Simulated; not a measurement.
# Si5P: a trial structure relaxed, part 4 of 4

The task: take a trial cell of Si5P to zero force and stress.

DFT PBE, scalar-relativistic, plane waves, PAW. Earlier steps stand in the parts before.

**5. Second relaxation, mesh chosen anew**

Contents of input.yaml:

```yaml
crystal:
  lattice:
    - [4.4709659733, 0.0, 0.0]
    - [-2.2354829866, 3.8719701123, 0.0]
    - [0.0, 0.0, 5.1145975671]
  atoms:
    - { symbol: Si, position: [0.3333333333, 0.6666666667, 0.2521770543] }
    - { symbol: Si, position: [0.6666666667, 0.3333333333, 0.2521770543] }
    - { symbol: Si, position: [0.6666666667, 0.3333333333, 0.7478229457] }
    - { symbol: Si, position: [0.3333333333, 0.6666666667, 0.7478229457] }
    - { symbol: Si, position: [0.0, 0.0, 0.0] }
    - { symbol: P, position: [0.0, 0.0, 0.5] }
basis:
  ecutwfc: 420
kpoints:
  mp_grid: { grid: [12, 12, 8] }
hamiltonian:
  xc: pbe
scf:
  occupations: { method: gaussian, width: 0.1 }
output:
  forces: true
  stress: true
  eigenvalues: true
relax:
  adjacent_minimum: "off"
  f_tol: 0.01
  max_steps: 80
  cell: { stress_tol: 0.05 }
```

Started as:

```sh
> dft run input.yaml --threads 1 --pin off --max-ram 2560MiB --backend cpu --events-out ev --progress --plain --runs-dir out
```

What it wrote:

```text
Warning: RAYON_NUM_THREADS=1 ignored (pool sized by the plan → 1); use --threads N
Engine: dft, x86_64-unknown-linux-gnu
Pseudopotentials: kind: paw
Pseudopotential: Si, paw, valence charge 4, recommended cutoff 420 eV (normal), Si.paw
Pseudopotential: P, paw, valence charge 5, recommended cutoff 420 eV (normal), P.paw
Functional definition: PBE
  parameter kappa = 0.804
  parameter beta = 0.06672455060314922
  exchange = pbe_x(kappa = kappa, mu = beta*pi^2/3)
  correlation = pbe_c(beta = beta)
Crystal: 6 atoms, lattice volume = 88.541 Å³
Basis set: ecut = 420 eV, 1763 PW (Γ), exchange–correlation on 60×60×72 points (8 copies of the dense FFT grid, shifted against one another)
Bands: 19, of which v1, the nominal top of the filled ones, is band 13 counted from 1 (12 counted from 0)
Symmetry: 24 space group operations
Space group: P6/mmm (ITA 191), of the structure as read, at distance tolerance 4.5e-5 Å
k-points: 95 of 1152
Non-local potential: Si, projectors of the file, l = 0: 2, l = 1: 2, l = 2: 2
Non-local potential: P, projectors of the file, l = 0: 2, l = 1: 2, l = 2: 2
PAW form: soft (Blöchl's): semilocal exchange-correlation on the pseudo side does not see the compensation charge
PAW one-centre angular grid: Si, 110 points (default); XC on 64 Gauss nodes
PAW one-centre angular grid: P, 110 points (default); XC on 64 Gauss nodes
Initial density: superposition of atomic densities (neutral atoms: chi_scale 0, normalization atom), corrected by the library's trained network
Initial wavefunctions: pseudopotential atomic-orbital guess
Functional: x = pbe(κ = 0.804, μ = 0.2195149727645171), c = pbe(β = 0.06672455060314922)
SCF iter   1: F=—  HF=-3931.508718 eV  |F-HF|=—  |Δ(HF+E_count)|=         —  Δρ=2.41e-3  dr2=4.41e-3  ethr=1.77e-3  ⟨swp⟩=6.7  Hψ=10851  notcnv=0
preconditioner: auto → Kerker (q_TF=auto, 2.210 Å⁻¹)  [metal: Δε(μ)=0.003 eV  Ē_g=8.122 eV  σ=0.100 eV  W_gap=0.02  n_scr=20 (ndim 8)  ℏωp=19.7 eV  f_vac=0.000  D(μ)=3.22/eV (n_scr^D=22)]
SCF iter   2: F=—  HF=-3931.509009 eV  |F-HF|=—  |Δ(HF+E_count)|=   2.91e-4  Δρ=1.40e-3  dr2=1.55e-3  ethr=1.76e-5  ⟨swp⟩=2.1  Hψ=3314  notcnv=0
SCF iter   3: F=—  HF=-3931.509048 eV  |F-HF|=—  |Δ(HF+E_count)|=   3.92e-5  Δρ=1.28e-4  dr2=1.38e-5  ethr=6.18e-6  ⟨swp⟩=2.6  Hψ=2864  notcnv=0
SCF iter   4: F=—  HF=-3931.509033 eV  |F-HF|=—  |Δ(HF+E_count)|=   1.47e-5  Δρ=4.33e-5  dr2=1.33e-6  ethr=5.50e-8  ⟨swp⟩=2.3  Hψ=2806  notcnv=0
iter 5 did not close the SCF: its close was put off for the readings that it lacked (scf_convergence_deferred on its scf_iter line)
SCF iter   5: F=-3931.509034 eV  HF=-3931.509034 eV  |F-HF|=1.99e-9  |Δ(HF+E_count)|=   1.42e-7  Δρ=6.68e-6  dr2=3.20e-8  ethr=5.31e-9  ⟨swp⟩=1.0  Hψ=1709  notcnv=0
SCF iter   6: F=-3931.509034 eV  HF=-3931.509034 eV  |F-HF|=3.07e-10  |Δ(HF+E_count)|=   4.91e-9  Δρ=1.03e-6  dr2=8.89e-10  ethr=1.28e-10  ⟨swp⟩=4.7  Hψ=7420  notcnv=0
SCF 1 converged in 6 iterations: F = -3931.509034 eV  dr2 = 8.89e-10
relax step   1: F+E_penalty+E_count = -3931.50903355 eV  Δ(F+E_penalty+E_count) = +0.000e0 eV  max|allowed force component| = 3.210e-4 eV/Å  Δτ_max = 0.0000 Å  P = +0.061 GPa  Ω = 88.541 Å³  (6 SCF iters, dr2 threshold 1.00e-7 eV, accepted)
Crystal: 6 atoms, lattice volume = 88.566 Å³
Initial density: handed on by an earlier stage of this run
Initial wavefunctions: those handed on with the density
iter 1 solved again at ethr=5.02e-8 eV; its pass at ethr=3.10e-3 eV (dr2=1.26e-5 eV) is discarded
SCF iter   1: F=—  HF=-3931.509237 eV  |F-HF|=—  |Δ(HF+E_count)|=         —  Δρ=1.27e-4  dr2=1.54e-5  ethr=5.02e-8  ⟨swp⟩=2.3  Hψ=11328  notcnv=0
preconditioner: auto → Kerker (q_TF=auto, 2.210 Å⁻¹)  [metal: Δε(μ)=0.004 eV  Ē_g=8.121 eV  σ=0.100 eV  W_gap=0.02  n_scr=20 (ndim 8)  ℏωp=19.7 eV  f_vac=0.000  D(μ)=3.28/eV (n_scr^D=22)]
SCF iter   2: F=—  HF=-3931.509214 eV  |F-HF|=—  |Δ(HF+E_count)|=   2.29e-5  Δρ=7.46e-5  dr2=5.28e-6  ethr=5.02e-8  ⟨swp⟩=1.0  Hψ=1805  notcnv=0
SCF iter   3: F=-3931.509212 eV  HF=-3931.509212 eV  |F-HF|=1.25e-9  |Δ(HF+E_count)|=   1.92e-6  Δρ=4.04e-6  dr2=8.11e-9  ethr=9.66e-10  ⟨swp⟩=3.3  Hψ=7484  notcnv=0
SCF 2 converged in 3 iterations: F = -3931.509212 eV  dr2 = 8.11e-9
relax step   2: F+E_penalty+E_count = -3931.50921188 eV  Δ(F+E_penalty+E_count) = -1.783e-4 eV  max|allowed force component| = 1.167e-3 eV/Å  Δτ_max = 0.0001 Å  P = +0.020 GPa  Ω = 88.566 Å³  energy of the carried Pulay correction = -3.281e-6 eV  (3 SCF iters, dr2 threshold 2.41e-7 eV, accepted)
Crystal: 6 atoms, lattice volume = 88.553 Å³
iter 1 solved again at ethr=8.01e-8 eV; its pass at ethr=3.10e-3 eV (dr2=2.00e-5 eV) is discarded
SCF iter   1: F=—  HF=-3931.509512 eV  |F-HF|=—  |Δ(HF+E_count)|=         —  Δρ=1.58e-4  dr2=2.44e-5  ethr=8.01e-8  ⟨swp⟩=2.4  Hψ=11355  notcnv=0
preconditioner: auto → Kerker (q_TF=auto, 2.210 Å⁻¹)  [metal: Δε(μ)=0.011 eV  Ē_g=8.120 eV  σ=0.100 eV  W_gap=0.06  n_scr=20 (ndim 8)  ℏωp=19.7 eV  f_vac=0.000  D(μ)=3.33/eV (n_scr^D=22)]
SCF iter   2: F=—  HF=-3931.509486 eV  |F-HF|=—  |Δ(HF+E_count)|=   2.53e-5  Δρ=9.29e-5  dr2=8.27e-6  ethr=8.01e-8  ⟨swp⟩=1.0  Hψ=1805  notcnv=0
SCF iter   3: F=-3931.509483 eV  HF=-3931.509483 eV  |F-HF|=2.77e-9  |Δ(HF+E_count)|=   2.96e-6  Δρ=5.37e-6  dr2=1.92e-8  ethr=1.00e-9  ⟨swp⟩=3.7  Hψ=8175  notcnv=0
SCF 3 converged in 3 iterations: F = -3931.509483 eV  dr2 = 1.92e-8
relax step   3: F+E_penalty+E_count = -3931.50948335 eV  Δ(F+E_penalty+E_count) = -2.715e-4 eV  max|allowed force component| = 1.762e-3 eV/Å  Δτ_max = 0.0002 Å  P = +0.015 GPa  Ω = 88.553 Å³  energy of the carried Pulay correction = -2.768e-7 eV  (3 SCF iters, dr2 threshold 2.50e-7 eV, accepted)
[... from here on, the SCF cycles and remarks between the steps are left out ...]
relax step   4: F+E_penalty+E_count = -3931.51177269 eV  Δ(F+E_penalty+E_count) = -2.289e-3 eV  max|allowed force component| = 5.756e-3 eV/Å  Δτ_max = 0.0008 Å  P = -0.036 GPa  Ω = 88.518 Å³  energy of the carried Pulay correction = +9.902e-6 eV  (4 SCF iters, dr2 threshold 3.81e-7 eV, accepted)
relax step   5: F+E_penalty+E_count = -3931.51943915 eV  Δ(F+E_penalty+E_count) = -7.666e-3 eV  max|allowed force component| = 1.403e-2 eV/Å  Δτ_max = 0.0015 Å  P = -0.101 GPa  Ω = 88.436 Å³  energy of the carried Pulay correction = +3.145e-5 eV  (4 SCF iters, dr2 threshold 6.00e-7 eV, accepted)
relax step   6: F+E_penalty+E_count = -3931.51322681 eV  Δ(F+E_penalty+E_count) = +6.212e-3 eV  max|allowed force component| = 4.043e-2 eV/Å  Δτ_max = 0.0079 Å  P = +0.629 GPa  Ω = 87.851 Å³  energy of the carried Pulay correction = +1.670e-4 eV  (5 SCF iters, dr2 threshold 6.00e-7 eV, rejected (line search))
relax step   7: F+E_penalty+E_count = -3931.52179201 eV  Δ(F+E_penalty+E_count) = -2.353e-3 eV  max|allowed force component| = 4.723e-3 eV/Å  Δτ_max = 0.0010 Å  P = -0.603 GPa  Ω = 88.783 Å³  energy of the carried Pulay correction = -7.896e-6 eV  (7 SCF iters, accepted)
relax step   8: F+E_penalty+E_count = -3931.52066425 eV  Δ(F+E_penalty+E_count) = +1.128e-3 eV  max|allowed force component| = 1.004e-2 eV/Å  Δτ_max = 0.0024 Å  P = +0.894 GPa  Ω = 87.410 Å³  energy of the carried Pulay correction = +2.175e-4 eV  (4 SCF iters, dr2 threshold 6.00e-7 eV, rejected (line search))
relax step   9: F+E_penalty+E_count = -3931.52300730 eV  Δ(F+E_penalty+E_count) = -1.215e-3 eV  max|allowed force component| = 4.355e-3 eV/Å  Δτ_max = 0.0005 Å  P = -0.128 GPa  Ω = 88.342 Å³  energy of the carried Pulay correction = +6.284e-5 eV  (7 SCF iters, accepted)
relax step  10: F+E_penalty+E_count = -3931.52338439 eV  Δ(F+E_penalty+E_count) = -3.771e-4 eV  max|allowed force component| = 1.600e-3 eV/Å  Δτ_max = 0.0008 Å  P = +0.004 GPa  Ω = 88.218 Å³  energy of the carried Pulay correction = +8.059e-5 eV  (4 SCF iters, dr2 threshold 2.19e-7 eV, accepted)
relax step  11: F+E_penalty+E_count = -3931.52341545 eV  Δ(F+E_penalty+E_count) = -3.107e-5 eV  max|allowed force component| = 9.912e-4 eV/Å  Δτ_max = 0.0004 Å  P = +0.127 GPa  Ω = 88.134 Å³  energy of the carried Pulay correction = +8.901e-5 eV  (5 SCF iters, dr2 threshold 3.68e-8 eV, accepted)
relax step  12: F+E_penalty+E_count = -3931.52355833 eV  Δ(F+E_penalty+E_count) = -1.429e-4 eV  max|allowed force component| = 9.929e-4 eV/Å  Δτ_max = 0.0000 Å  P = +0.009 GPa  Ω = 88.230 Å³  energy of the carried Pulay correction = +7.539e-5 eV  (3 SCF iters, dr2 threshold 1.75e-7 eV, accepted)
Initial wavefunctions: pseudopotential atomic-orbital guess (no wavefunctions were taken with the density)
iter 1 solved again at ethr=4.82e-8 eV; its pass at ethr=3.10e-3 eV (dr2=1.20e-5 eV) is discarded
SCF iter   1: F=—  HF=-3931.523657 eV  |F-HF|=—  |Δ(HF+E_count)|=         —  Δρ=2.35e-5  dr2=8.11e-8  ethr=4.82e-8  ⟨swp⟩=3.1  Hψ=15929  notcnv=0
preconditioner: auto → Kerker (q_TF=auto, 2.211 Å⁻¹)  [metal: Δε(μ)=0.009 eV  Ē_g=8.146 eV  σ=0.100 eV  W_gap=0.05  n_scr=20 (ndim 8)  ℏωp=19.8 eV  f_vac=0.000  D(μ)=2.97/eV (n_scr^D=22)]
SCF iter   2: F=—  HF=-3931.523636 eV  |F-HF|=—  |Δ(HF+E_count)|=   2.18e-5  Δρ=1.27e-5  dr2=2.98e-8  ethr=3.25e-10  ⟨swp⟩=2.0  Hψ=3025  notcnv=0
SCF iter   3: F=—  HF=-3931.523636 eV  |F-HF|=—  |Δ(HF+E_count)|=   1.12e-7  Δρ=1.11e-6  dr2=1.04e-9  ethr=1.19e-10  ⟨swp⟩=2.3  Hψ=3091  notcnv=0
SCF iter   4: F=—  HF=-3931.523636 eV  |F-HF|=—  |Δ(HF+E_count)|=  3.18e-11  Δρ=5.62e-7  dr2=1.11e-10  ethr=4.15e-12  ⟨swp⟩=2.0  Hψ=2618  notcnv=0
SCF iter   5: F=-3931.523636 eV  HF=-3931.523636 eV  |F-HF|=9.09e-13  |Δ(HF+E_count)|=  1.63e-10  Δρ=8.48e-8  dr2=4.78e-12  ethr=1.00e-12  ⟨swp⟩=5.3  Hψ=7298  notcnv=0
SCF 13 converged in 5 iterations: F = -3931.523636 eV  dr2 = 4.78e-12
relax step  13: F+E_penalty+E_count = -3931.52363564 eV  Δ(F+E_penalty+E_count) = -7.731e-5 eV  max|allowed force component| = 9.911e-4 eV/Å  Δτ_max = 0.0000 Å  P = +0.011 GPa  Ω = 88.230 Å³  stress off target by 3.65e-2 GPa  SCF on the basis re-selected at this cell (its energy is not comparable with the rows above)  (5 SCF iters)
basis re-selected at this cell: Δ(F+E_penalty+E_count) = -7.731e-5 eV, ΔP = +0.002 GPa vs the last step (what re-selecting the basis moved, of the pressure what is left beyond the Pulay correction that the steps carried, after the strain that the cell walked since its last selection, with what the two solves' SCF thresholds leave and, on support functions, any second-order correction that the steps lacked; it is no measure of the basis error at this ecutwfc). This SCF's stress stands 3.65e-2 GPa from its target on what of the cell is left free (relax.cell.stress_tol is 5.00e-2 GPa) and its largest allowed force component is 9.91e-4 eV/Å (relax.f_tol is 1.00e-2 eV/Å): within both
SCF converged after 5 iterations
Free energy (F): -3931.523636 eV
Harris-Foulkes:  -3931.523636 eV  (|F-HF|=9.09e-13)
Internal energy: -3931.508768 eV  (E = F + TS)
E sigma→0 (E₀):  -3931.516202 eV
Entropy (-TS):   -0.014868 eV (-2.478 meV/atom)
Fermi energy:    10.457552 eV
--- Per-component energies (eV) ---
  E_band       = 118.627286
  E_kinetic    = 273.534728
  E_local      = -18.308870  (includes V_loc(G=0)·N_el)
  E_nonlocal   = 160.628562
  E_hartree    = 9.471671
  E_xc         = -340.972449
  E_vxc        = -299.257203  (∫ρ·V_xc dr)
  E_paw        = -3129.934969  (= ΣΔE_a)
  E_vpaw       = -16.913308  (= ΣTr[D̂ρ^β])
  E_aug_tail   = 0.000040  (compensation charges beyond the density's cutoff)
  E_ewald      = -885.927480
  E_smearing   = -0.014868  (= −TS)
  E_closure    = -0.000000  (closes the sum)
  Σ components = -3931.523636   (vs F -3931.523636, Δ=0.00e0)
--- Forces (eV/Å), atoms counted from 1 ---
  atom   1  Si    -0.00000000    -0.00000000     0.00099110
  atom   2  Si     0.00000000     0.00000000     0.00099110
  atom   3  Si     0.00000000     0.00000000    -0.00099110
  atom   4  Si    -0.00000000    -0.00000000    -0.00099110
  atom   5  Si     0.00000000     0.00000000     0.00000000
  atom   6  P      0.00000000     0.00000000     0.00000000
  max |Σ_I F_I| component: 1.85e-17 eV/Å
--- Stress (GPa, compression-positive) ---
       -0.001968       0.000000       0.000000
        0.000000      -0.001968       0.000000
        0.000000       0.000000       0.036455
  P = ⅓ Tr σ = 0.0108 GPa (0.108 kbar)
--- Band table (eV; the first three rows and the last of 95) ---
  k-point 0: bands = ["-4.1955", "0.9116", "1.0891", "4.2312", "5.6530", "5.7754", "5.7754", "6.2233", "6.2233", "9.0458", "9.6051", "9.7270", "9.7270", "9.9482", "10.4336", "10.4336", "11.3993", "11.3993", "11.5126"]
  k-point 1: bands = ["-4.1189", "-0.1477", "2.2335", "4.3595", "5.7329", "5.8464", "5.8464", "6.2976", "6.2976", "8.2201", "9.3514", "9.4026", "9.4026", "9.6858", "9.6858", "10.5691", "12.2411", "12.2941", "12.2941"]
  k-point 2: bands = ["-3.8938", "-1.1488", "3.3481", "4.8751", "5.9716", "6.0529", "6.0529", "6.5195", "6.5195", "7.3391", "8.4484", "8.7283", "8.7283", "8.7559", "8.7559", "11.4797", "12.0222", "13.5375", "13.6640"]
  k-point 94: bands = ["-1.2159", "0.7088", "0.7088", "0.7197", "0.9749", "0.9749", "8.5961", "9.6472", "9.6472", "9.7877", "9.9643", "10.4327", "10.4327", "10.6570", "10.6570", "10.9671", "11.1588", "11.1588", "16.7080"]
--- Relaxed structure (12 steps of the walk, 10 accepted, 1 SCFs on fresh bases) ---
  F+E_penalty+E_count = -3931.52363564 eV   max|allowed force component| = 9.911e-4 eV/Å   (the final SCF, on the basis selected at the relaxed cell)
  cell:  # Å, volume = 88.2297 Å³
    - [4.410441981967105, -2.8476615334415844e-11, 0.0]
    - [-2.2052209909588902, 3.8195547983151403, 0.0]
    - [0.0, 0.0, 5.237450137423103]
  atoms:
    - { symbol: Si, position: [0.3333333333333332, 0.6666666666666664, 0.25287581864149533] }
    - { symbol: Si, position: [0.6666666666666666, 0.33333333333333326, 0.25287581864149533] }
    - { symbol: Si, position: [0.6666666666666666, 0.33333333333333326, 0.7471241813585046] }
    - { symbol: Si, position: [0.3333333333333332, 0.6666666666666664, 0.7471241813585046] }
    - { symbol: Si, position: [1.6289744617946632e-34, -3.3548802966341953e-35, -6.182805772945825e-21] }
    - { symbol: P, position: [1.4199579616165721e-34, -1.567337899150632e-35, 0.4999999999999999] }
```

Wall time 2.2 min (1 thread of Intel Xeon at 2.70GHz, shared host); peak memory 0.46 GiB.

Relaxation path:

```
step  energy from step 1 (eV/cell)  largest force component (eV/Å)  pressure (GPa)  volume (Å³)
   1                        0.0000                          0.0003            0.06        88.54
   2                       -0.0002                          0.0012            0.02        88.57
   3                       -0.0004                          0.0018            0.02        88.55
   4                       -0.0027                          0.0058           -0.04        88.52
   5                       -0.0104                          0.0140           -0.10        88.44
   6                       -0.0042                          0.0404            0.63        87.85
   7                       -0.0128                          0.0047           -0.60        88.78
   8                       -0.0116                          0.0100            0.89        87.41
   9                       -0.0140                          0.0044           -0.13        88.34
  10                       -0.0143                          0.0016            0.00        88.22
  11                       -0.0144                          0.0010            0.13        88.13
  12                       -0.0145                          0.0010            0.01        88.23
  13                       -0.0146                          0.0010            0.01        88.23
```

Step 1 is the start. Step 13 repeats the geometry before it on a plane-wave basis chosen anew for that cell, so its energy need not be comparable with the rows above. Steps 6, 8 were tried and not accepted.

|  | before | after | change |
| --- | --- | --- | --- |
| a (Å) | 4.471 | 4.410 | -1.4 % |
| b (Å) | 4.471 | 4.410 | -1.4 % |
| c (Å) | 5.115 | 5.237 | +2.4 % |
| volume (Å³/atom) | 14.76 | 14.70 | -0.4 % |
| shortest distance (Å) | 2.535 | 2.546 | +0.4 % |
| space group (0.01 Å) | P6/mmm | P6/mmm | same |

Forces and stress were held to the start's 24 operations: a distortion of lower symmetry was not tested.

**6. Summary of results**

What follows sums up all 4 parts. Changes of volume or cell count from the first structure of part 1.

| quantity | value |
| --- | --- |
| symmetry at the end (tolerance 0.05 Å) | space group P6/mmm (No. 191) |
| conventional cell | a = 4.410 Å, b = 4.410 Å, c = 5.237 Å, α = 90.00°, β = 90.00°, γ = 120.00° |
| volume | 14.70 Å³/atom |
| energy over the elements, black P | +0.53 eV/atom |
| gap on the mesh | none (metal) |

In words: The space group P6/mmm (No. 191) is kept, and the volume per atom shrinks by 21.4 % from the first guess. The formation energy is positive, so the separate elements lie lower. No finished test with a distortion of lower symmetry is shown, so the end may be a saddle point.
